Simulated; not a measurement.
**RbAu: a normal mode against strain**

A grid of calculations on RbAu (Pm-3m, No. 221; 2 atoms in the cell), to see where the energy is lowest and how it rises around there.

Method: DFT PBE, scalar-relativistic, plane waves, PAW.

**1. The system as given**

The structure is cubic, space group Pm-3m (No. 221). The conventional cell has a = 4.195 Å, b = 4.195 Å, c = 4.195 Å, α = 90.00°, β = 90.00°, γ = 90.00°. Rb (site symmetry m-3m) is surrounded by 8 Au at 3.63 Å. Au (site symmetry m-3m) has 8 Rb at 3.63 Å as nearest neighbours.

As a file:

```
CELL_PARAMETERS angstrom
4.19523 0.00000 0.00000
0.00000 4.19523 0.00000
0.00000 0.00000 4.19523
ATOMIC_POSITIONS crystal
Rb 0.50000 0.50000 0.50000
Au 0.00000 0.00000 0.00000
```

It is the result of an earlier relaxation at this level (volume 36.92 Å³/atom; gap on the mesh: 0.41 eV).

**2. Plan of the scan**

The energy is mapped over a normal mode and a strain (zone-centre modes of the cell shown) (x along [1 0 0], y along [0 1 0], z along [0 0 1] of the conventional cell).

- amplitude of mode 4 (60 cm⁻¹), largest displacement in the unstrained cell: 9 values from −0.271 to 0.271 Å
- strain +e along z and -e/2 along x and y: 7 values from −7.00 to 7.00 %

Nothing else is relaxed (the pattern is fixed in fractional coordinates). Energies count from the relaxed high-symmetry cell. Points are written as (first, second).

The modes come from a phonon run on the reference cell, made beforehand.

The patterns, per unit of each coordinate (Å):

```
atom      x1     y1     z1
 Rb1   1.000  0.000  0.000
 Au2  -0.434  0.000  0.000
```

Of the runs on the grid, 7 are shown in the steps below; the others differ only in the two coordinates.

**3. Grid point (−0.136 Å, 7.00 %)**

Contents of input.yaml:

```yaml
crystal:
  lattice:
    - [4.0484004028, 0.0, 0.0]
    - [0.0, 4.0484004028, 0.0]
    - [0.0, 0.0, 4.4888999285]
  atoms:
    - { symbol: Rb, position: [0.4677014408, 0.5, 0.5] }
    - { symbol: Au, position: [0.0140150016, 0.0, 0.0] }
basis:
  ecutwfc: 420
kpoints:
  mp_grid: { grid: [8, 8, 8] }
hamiltonian:
  xc: pbe
scf:
  occupations: { method: gaussian, width: 0.05 }
output:
  forces: true
  stress: true
  eigenvalues: true
```

Run with:

```sh
> dft run input.yaml --threads 1 --pin off --max-ram 2048MiB --backend cpu --events-out ev --progress --plain --runs-dir out
```

Standard output, cut to the lines that bear on the results:

```text
Warning: RAYON_NUM_THREADS=1 ignored (pool sized by the plan → 1); use --threads N
[...]
Pseudopotentials: kind: paw
Pseudopotential: Rb, paw, valence charge 9, recommended cutoff 420 eV (normal), Rb.paw
Pseudopotential: Au, paw, valence charge 19, recommended cutoff 420 eV (normal), Au.paw
Functional definition: PBE
[...]
Crystal: 2 atoms, lattice volume = 73.571 Å³
Basis set: ecut = 420 eV, 1439 PW (Γ), exchange–correlation on 60×60×64 points (8 copies of the dense FFT grid, shifted against one another)
Bands: 18, of which v1, the nominal top of the filled ones, is band 14 counted from 1 (13 counted from 0)
Symmetry: 4 space group operations
Space group: Pmm2 (ITA 25), of the structure as read, at distance tolerance 4.2e-5 Å
k-points: 125 of 512 (time reversal used)
[...]
SCF iter   1: F=—  HF=-16417.179346 eV  |F-HF|=—  |Δ(HF+E_count)|=         —  Δρ=1.14e-3  dr2=1.41e-3  ethr=1.77e-3  ⟨swp⟩=6.2  Hψ=11871  notcnv=0
[...]
SCF iter   6: F=-16417.181253 eV  HF=-16417.181253 eV  |F-HF|=2.18e-11  |Δ(HF+E_count)|=   5.21e-7  Δρ=3.37e-6  dr2=1.64e-8  ethr=3.57e-10  ⟨swp⟩=6.9  Hψ=10696  notcnv=0
[...]
SCF converged after 6 iterations
Free energy (F): -16417.181253 eV
[...]
E sigma→0 (E₀):  -16417.181248 eV
Entropy (-TS):   -0.000009 eV (-0.005 meV/atom)
Fermi energy:    6.672922 eV
[...]
--- Forces (eV/Å), atoms counted from 1 ---
  atom   1  Rb     0.14358761     0.00000000     0.00000000
  atom   2  Au    -0.14355220     0.00000000     0.00000000
[...]
--- Stress (GPa, compression-positive) ---
        0.545779       0.000000       0.000000
        0.000000       0.628808       0.000000
        0.000000       0.000000      -0.948185
  P = ⅓ Tr σ = 0.0755 GPa (0.755 kbar)
--- Band table (eV; the first three rows and the last of 125) ---
  k-point 0: bands = ["-97.2941", "-48.7770", "-48.7363", "-48.7340", "-20.5544", "-4.5734", "-4.5212", "-4.5177", "2.8836", "3.7295", "3.7599", "4.1413", "4.1534", "4.2810", "10.9919", "11.1660", "11.7310", "13.2518"]
[...]
```

Wall time 16 s (1 thread of Arm Neoverse V1, shared host); peak memory 0.44 GiB.

That is 38 meV from the zero.

**4. The run at (−0.136 Å, 2.33 %)**

Changes to input.yaml since step 3:

```diff
@@ -2,5 +2,5 @@
   lattice:
-    - [4.0484004028, 0.0, 0.0]
-    - [0.0, 4.0484004028, 0.0]
-    - [0.0, 0.0, 4.4888999285]
+    - [4.1463591068, 0.0, 0.0]
+    - [0.0, 4.1463591068, 0.0]
+    - [0.0, 0.0, 4.2929825204]
   atoms:
```

Run with:

```sh
> dft run input.yaml --threads 1 --pin off --max-ram 2048MiB --backend cpu --events-out ev --progress --plain --runs-dir out
```

Standard output, cut to the lines that bear on the results:

```text
Warning: RAYON_NUM_THREADS=1 ignored (pool sized by the plan → 1); use --threads N
[...]
Pseudopotentials: kind: paw
Pseudopotential: Rb, paw, valence charge 9, recommended cutoff 420 eV (normal), Rb.paw
Pseudopotential: Au, paw, valence charge 19, recommended cutoff 420 eV (normal), Au.paw
Functional definition: PBE
[...]
Crystal: 2 atoms, lattice volume = 73.806 Å³
Basis set: ecut = 420 eV, 1399 PW (Γ), exchange–correlation on 60×60×60 points (8 copies of the dense FFT grid, shifted against one another)
Bands: 18, of which v1, the nominal top of the filled ones, is band 14 counted from 1 (13 counted from 0)
Symmetry: 4 space group operations
Space group: Pmm2 (ITA 25), of the structure as read, at distance tolerance 4.2e-5 Å
k-points: 125 of 512 (time reversal used)
[...]
SCF iter   1: F=—  HF=-16417.200261 eV  |F-HF|=—  |Δ(HF+E_count)|=         —  Δρ=1.10e-3  dr2=1.33e-3  ethr=1.77e-3  ⟨swp⟩=6.0  Hψ=11703  notcnv=0
[...]
SCF iter   6: F=-16417.202206 eV  HF=-16417.202206 eV  |F-HF|=2.39e-9  |Δ(HF+E_count)|=   7.12e-8  Δρ=1.89e-6  dr2=3.55e-9  ethr=2.12e-10  ⟨swp⟩=3.1  Hψ=9182  notcnv=0
[...]
SCF converged after 6 iterations
Free energy (F): -16417.202206 eV
[...]
E sigma→0 (E₀):  -16417.202206 eV
Fermi energy:    6.648910 eV
[...]
--- Forces (eV/Å), atoms counted from 1 ---
  atom   1  Rb     0.15177058     0.00000000     0.00000000
  atom   2  Au    -0.15172134     0.00000000     0.00000000
[...]
--- Stress (GPa, compression-positive) ---
        0.242490       0.000000       0.000000
        0.000000       0.327070       0.000000
        0.000000       0.000000      -0.178639
  P = ⅓ Tr σ = 0.1303 GPa (1.303 kbar)
--- Band table (eV; the first three rows and the last of 125) ---
  k-point 0: bands = ["-97.3455", "-48.8109", "-48.7974", "-48.7947", "-20.5501", "-4.5567", "-4.5396", "-4.5357", "2.8585", "3.6906", "3.7100", "4.1062", "4.1188", "4.1636", "11.0450", "11.1991", "12.3103", "12.8343"]
[...]
```

Wall time 17 s (1 thread of Arm Neoverse V1, shared host); peak memory 0.43 GiB.

Energy on the map's scale: 17 meV.

**5. Grid point (−0.136 Å, −2.33 %)**

Changes to input.yaml since step 4:

```diff
@@ -2,5 +2,5 @@
   lattice:
-    - [4.1463591068, 0.0, 0.0]
-    - [0.0, 4.1463591068, 0.0]
-    - [0.0, 0.0, 4.2929825204]
+    - [4.2441080492, 0.0, 0.0]
+    - [0.0, 4.2441080492, 0.0]
+    - [0.0, 0.0, 4.0974846356]
   atoms:
```

Run with:

```sh
> dft run input.yaml --threads 1 --pin off --max-ram 2048MiB --backend cpu --events-out ev --progress --plain --runs-dir out
```

Standard output, cut to the lines that bear on the results:

```text
[...]
SCF converged after 6 iterations
Free energy (F): -16417.201301 eV
[...]
E sigma→0 (E₀):  -16417.201301 eV
Fermi energy:    6.661717 eV
[...]
--- Forces (eV/Å), atoms counted from 1 ---
  atom   1  Rb     0.15773594     0.00000000     0.00000000
  atom   2  Au    -0.15767623     0.00000000     0.00000000
[...]
--- Stress (GPa, compression-positive) ---
       -0.074540       0.000000       0.000000
        0.000000       0.008850       0.000000
        0.000000       0.000000       0.503146
  P = ⅓ Tr σ = 0.1458 GPa (1.458 kbar)
--- Band table (eV; the first three rows and the last of 125) ---
  k-point 0: bands = ["-97.3467", "-48.8077", "-48.8045", "-48.7943", "-20.5485", "-4.5537", "-4.5494", "-4.5246", "2.8588", "3.6913", "3.7063", "4.1008", "4.1358", "4.1485", "11.0045", "11.2103", "12.4765", "12.7206"]
[...]
```

Run time: 16 s. Hardware: 1 thread of Arm Neoverse V1, shared host; peak memory 0.43 GiB.

Energy on the map's scale: 18 meV.

**6. Point (−0.136 Å, −7.00 %)**

Changes to input.yaml since step 5:

```diff
@@ -2,5 +2,5 @@
   lattice:
-    - [4.2441080492, 0.0, 0.0]
-    - [0.0, 4.2441080492, 0.0]
-    - [0.0, 0.0, 4.0974846356]
+    - [4.3420667532, 0.0, 0.0]
+    - [0.0, 4.3420667532, 0.0]
+    - [0.0, 0.0, 3.9015672275]
   atoms:
```

Run with:

```sh
> dft run input.yaml --threads 1 --pin off --max-ram 2048MiB --backend cpu --events-out ev --progress --plain --runs-dir out
```

Standard output, cut to the lines that bear on the results:

```text
[...]
SCF converged after 6 iterations
Free energy (F): -16417.178412 eV
[...]
E sigma→0 (E₀):  -16417.178412 eV
Entropy (-TS):   -0.000000 eV (-0.000 meV/atom)
Fermi energy:    6.722064 eV
[...]
--- Forces (eV/Å), atoms counted from 1 ---
  atom   1  Rb     0.16075256     0.00000000     0.00000000
  atom   2  Au    -0.16064269     0.00000000     0.00000000
[...]
--- Stress (GPa, compression-positive) ---
       -0.421835       0.000000       0.000000
        0.000000      -0.343262       0.000000
        0.000000       0.000000       1.140941
  P = ⅓ Tr σ = 0.1253 GPa (1.253 kbar)
--- Band table (eV; the first three rows and the last of 125) ---
  k-point 0: bands = ["-97.2974", "-48.7667", "-48.7633", "-48.7271", "-20.5507", "-4.5655", "-4.5608", "-4.4690", "2.8819", "3.7316", "3.7469", "4.0921", "4.2333", "4.2457", "10.9381", "11.1536", "12.1733", "12.4467"]
[...]
```

It took 14 s on 1 thread of Arm Neoverse V1, shared host; peak memory 0.43 GiB.

That is 41 meV from the zero.

**7. The run at (−0.136 Å, −4.67 %)**

Changes to input.yaml since step 6:

```diff
@@ -2,5 +2,5 @@
   lattice:
-    - [4.3420667532, 0.0, 0.0]
-    - [0.0, 4.3420667532, 0.0]
-    - [0.0, 0.0, 3.9015672275]
+    - [4.293192282, 0.0, 0.0]
+    - [0.0, 4.293192282, 0.0]
+    - [0.0, 0.0, 3.9993161699]
   atoms:
```

Run with:

```sh
> dft run input.yaml --threads 1 --pin off --max-ram 2048MiB --backend cpu --events-out ev --progress --plain --runs-dir out
```

Standard output, cut to the lines that bear on the results:

```text
[...]
SCF converged after 6 iterations
Free energy (F): -16417.192634 eV
[...]
E sigma→0 (E₀):  -16417.192634 eV
Fermi energy:    6.679780 eV
[...]
--- Forces (eV/Å), atoms counted from 1 ---
  atom   1  Rb     0.15965893     0.00000000     0.00000000
  atom   2  Au    -0.15960683     0.00000000     0.00000000
[...]
--- Stress (GPa, compression-positive) ---
       -0.243872       0.000000       0.000000
        0.000000      -0.162390       0.000000
        0.000000       0.000000       0.824731
  P = ⅓ Tr σ = 0.1395 GPa (1.395 kbar)
--- Band table (eV; the first three rows and the last of 125) ---
  k-point 0: bands = ["-97.3283", "-48.7936", "-48.7903", "-48.7670", "-20.5490", "-4.5597", "-4.5552", "-4.5004", "2.8677", "3.7065", "3.7213", "4.0897", "4.1759", "4.1885", "10.9730", "11.1890", "12.3179", "12.5767"]
[...]
```

Run time: 14 s. Hardware: 1 thread of Arm Neoverse V1, shared host; peak memory 0.43 GiB.

Energy on the map's scale: 27 meV.

**8. The run at (−0.136 Å, 4.67 %)**

Changes to input.yaml since step 7:

```diff
@@ -2,5 +2,5 @@
   lattice:
-    - [4.293192282, 0.0, 0.0]
-    - [0.0, 4.293192282, 0.0]
-    - [0.0, 0.0, 3.9993161699]
+    - [4.097274874, 0.0, 0.0]
+    - [0.0, 4.097274874, 0.0]
+    - [0.0, 0.0, 4.3911509861]
   atoms:
```

Run with:

```sh
> dft run input.yaml --threads 1 --pin off --max-ram 2048MiB --backend cpu --events-out ev --progress --plain --runs-dir out
```

Standard output, cut to the lines that bear on the results:

```text
Warning: RAYON_NUM_THREADS=1 ignored (pool sized by the plan → 1); use --threads N
[...]
Pseudopotentials: kind: paw
Pseudopotential: Rb, paw, valence charge 9, recommended cutoff 420 eV (normal), Rb.paw
Pseudopotential: Au, paw, valence charge 19, recommended cutoff 420 eV (normal), Au.paw
Functional definition: PBE
[...]
Crystal: 2 atoms, lattice volume = 73.717 Å³
Basis set: ecut = 420 eV, 1431 PW (Γ), exchange–correlation on 60×60×60 points (8 copies of the dense FFT grid, shifted against one another)
Bands: 18, of which v1, the nominal top of the filled ones, is band 14 counted from 1 (13 counted from 0)
Symmetry: 4 space group operations
Space group: Pmm2 (ITA 25), of the structure as read, at distance tolerance 4.2e-5 Å
k-points: 125 of 512 (time reversal used)
[...]
SCF iter   1: F=—  HF=-16417.192536 eV  |F-HF|=—  |Δ(HF+E_count)|=         —  Δρ=1.11e-3  dr2=1.35e-3  ethr=1.77e-3  ⟨swp⟩=6.1  Hψ=11785  notcnv=0
[...]
SCF iter   6: F=-16417.194471 eV  HF=-16417.194471 eV  |F-HF|=1.86e-9  |Δ(HF+E_count)|=   1.17e-7  Δρ=2.14e-6  dr2=5.44e-9  ethr=3.57e-10  ⟨swp⟩=6.4  Hψ=10299  notcnv=0
[...]
SCF converged after 6 iterations
Free energy (F): -16417.194471 eV
[...]
E sigma→0 (E₀):  -16417.194471 eV
Entropy (-TS):   -0.000000 eV (-0.000 meV/atom)
Fermi energy:    6.651154 eV
[...]
--- Forces (eV/Å), atoms counted from 1 ---
  atom   1  Rb     0.14789412     0.00000000    -0.00000000
  atom   2  Au    -0.14783539     0.00000000     0.00000000
[...]
--- Stress (GPa, compression-positive) ---
        0.395437      -0.000000      -0.000000
       -0.000000       0.479521      -0.000000
       -0.000000      -0.000000      -0.551796
  P = ⅓ Tr σ = 0.1077 GPa (1.077 kbar)
--- Band table (eV; the first three rows and the last of 125) ---
  k-point 0: bands = ["-97.3260", "-48.8002", "-48.7731", "-48.7705", "-20.5520", "-4.5666", "-4.5311", "-4.5274", "2.8678", "3.7051", "3.7293", "4.1158", "4.1282", "4.2157", "11.0379", "11.1772", "12.0046", "13.0359"]
[...]
```

It took 15 s on 1 thread of Arm Neoverse V1, shared host; peak memory 0.44 GiB.

Energy on the map's scale: 25 meV.

**9. The run at (−0.136 Å, 0.00 %)**

Changes to input.yaml since step 8:

```diff
@@ -2,5 +2,5 @@
   lattice:
-    - [4.097274874, 0.0, 0.0]
-    - [0.0, 4.097274874, 0.0]
-    - [0.0, 0.0, 4.3911509861]
+    - [4.195233578, 0.0, 0.0]
+    - [0.0, 4.195233578, 0.0]
+    - [0.0, 0.0, 4.195233578]
   atoms:
```

Run with:

```sh
> dft run input.yaml --threads 1 --pin off --max-ram 2048MiB --backend cpu --events-out ev --progress --plain --runs-dir out
```

Standard output, cut to the lines that bear on the results:

```text
Warning: RAYON_NUM_THREADS=1 ignored (pool sized by the plan → 1); use --threads N
[...]
Pseudopotentials: kind: paw
Pseudopotential: Rb, paw, valence charge 9, recommended cutoff 420 eV (normal), Rb.paw
Pseudopotential: Au, paw, valence charge 19, recommended cutoff 420 eV (normal), Au.paw
Functional definition: PBE
[...]
Crystal: 2 atoms, lattice volume = 73.836 Å³
Basis set: ecut = 420 eV, 1419 PW (Γ), exchange–correlation on 60×60×60 points (8 copies of the dense FFT grid, shifted against one another)
Bands: 18, of which v1, the nominal top of the filled ones, is band 14 counted from 1 (13 counted from 0)
Symmetry: 8 space group operations
Space group: P4mm (ITA 99), of the structure as read, at distance tolerance 4.2e-5 Å
k-points: 75 of 512 (time reversal used)
[...]
SCF iter   1: F=—  HF=-16417.202518 eV  |F-HF|=—  |Δ(HF+E_count)|=         —  Δρ=1.09e-3  dr2=1.32e-3  ethr=1.77e-3  ⟨swp⟩=5.9  Hψ=7018  notcnv=0
[...]
SCF iter   6: F=-16417.204459 eV  HF=-16417.204459 eV  |F-HF|=2.27e-9  |Δ(HF+E_count)|=   5.75e-8  Δρ=1.73e-6  dr2=2.75e-9  ethr=1.62e-10  ⟨swp⟩=3.1  Hψ=5403  notcnv=0
[...]
SCF converged after 6 iterations
Free energy (F): -16417.204459 eV
[...]
E sigma→0 (E₀):  -16417.204459 eV
Fermi energy:    6.665330 eV
[...]
--- Forces (eV/Å), atoms counted from 1 ---
  atom   1  Rb     0.15507354    -0.00000000     0.00000000
  atom   2  Au    -0.15503495     0.00000000     0.00000000
[...]
--- Stress (GPa, compression-positive) ---
        0.086736       0.000000       0.000000
       -0.000000       0.171118       0.000000
        0.000000       0.000000       0.171118
  P = ⅓ Tr σ = 0.1430 GPa (1.430 kbar)
--- Band table (eV; the first three rows and the last of 75) ---
  k-point 0: bands = ["-97.3523", "-48.8089", "-48.8089", "-48.8060", "-20.5489", "-4.5470", "-4.5430", "-4.5430", "2.8556", "3.6861", "3.7024", "4.1128", "4.1254", "4.1254", "11.0300", "11.2135", "12.6483", "12.6483"]
[...]
```

It took 9.2 s on 1 thread of Arm Neoverse V1, shared host; peak memory 0.38 GiB.

On the map this point reads 15 meV.

**10. Energy over the grid**

35 points were computed, 28 more follow by symmetry. Energies in meV, from the relaxed high-symmetry cell:

| strain +e along z and -e/2 along x and y (%) ↓, amplitude of mode 4 (60 cm⁻¹), largest displacement in the unstrained cell (Å) → | −0.271 | −0.203 | −0.136 | −0.068 | 0.000 | 0.068 | 0.136 | 0.203 | 0.271 |
| --- | --- | --- | --- | --- | --- | --- | --- | --- | --- |
| 7.00 | 78 | 55 | 38 | 28 | 25 | 28 | 38 | 55 | 78 |
| 4.67 | 67 | 43 | 25 | 15 | 11 | 15 | 25 | 43 | 67 |
| 2.33 | 61 | 36 | 17 | 6 | 3 | 6 | 17 | 36 | 61 |
| 0.00 | 60 | 34 | 15 | 4 | 0 | 4 | 15 | 34 | 60 |
| −2.33 | 65 | 38 | 18 | 7 | 3 | 7 | 18 | 38 | 65 |
| −4.67 | 75 | 47 | 27 | 15 | 11 | 15 | 27 | 47 | 75 |
| −7.00 | 90 | 61 | 41 | 29 | 25 | 29 | 41 | 61 | 90 |

On the same grid, band gap on the k-mesh (eV):

| strain +e along z and -e/2 along x and y (%) ↓, amplitude of mode 4 (60 cm⁻¹), largest displacement in the unstrained cell (Å) → | −0.271 | −0.203 | −0.136 | −0.068 | 0.000 | 0.068 | 0.136 | 0.203 | 0.271 |
| --- | --- | --- | --- | --- | --- | --- | --- | --- | --- |
| 7.00 | 0.28 | 0.21 | 0.16 | 0.12 | 0.11 | 0.12 | 0.16 | 0.21 | 0.28 |
| 4.67 | 0.40 | 0.33 | 0.28 | 0.25 | 0.23 | 0.25 | 0.28 | 0.33 | 0.40 |
| 2.33 | 0.51 | 0.44 | 0.38 | 0.34 | 0.33 | 0.34 | 0.38 | 0.44 | 0.51 |
| 0.00 | 0.59 | 0.52 | 0.46 | 0.42 | 0.41 | 0.42 | 0.46 | 0.52 | 0.59 |
| −2.33 | 0.56 | 0.48 | 0.41 | 0.38 | 0.36 | 0.38 | 0.41 | 0.48 | 0.56 |
| −4.67 | 0.50 | 0.41 | 0.35 | 0.30 | 0.29 | 0.30 | 0.35 | 0.41 | 0.50 |
| −7.00 | 0.41 | 0.32 | 0.25 | 0.20 | 0.19 | 0.20 | 0.25 | 0.32 | 0.41 |

**11. Summary of results**

```
                   quantity                                                                              value
               lowest point                                                           (0.000 Å, 0.00 %), 0 meV
     highest computed point                                       (−0.271 Å, −7.00 %), 90 meV above the lowest
band gap on the k-mesh (eV)  0.11 at (0.000 Å, 7.00 %) to 0.59 at (−0.271 Å, 0.00 %); 0.41 at the lowest point
        time for all points                                                   7.5 min on 1 thread, shared host
```

In words: The lowest computed point is at (0.000 Å, 0.00 %), which is the relaxed high-symmetry cell itself. No other kind of well shows on this grid. The highest computed point, (−0.271 Å, −7.00 %), lies 90 meV above the lowest. Round the minimum the two coordinates are nearly uncoupled. A rigid map gives upper bounds: relaxing the other coordinates can only lower a point. Spin-orbit coupling is left out, which matters for the bands of Au.

These are semilocal Kohn-Sham gaps, which aren't the measured quantity. Such gaps usually fall short of the measured ones.
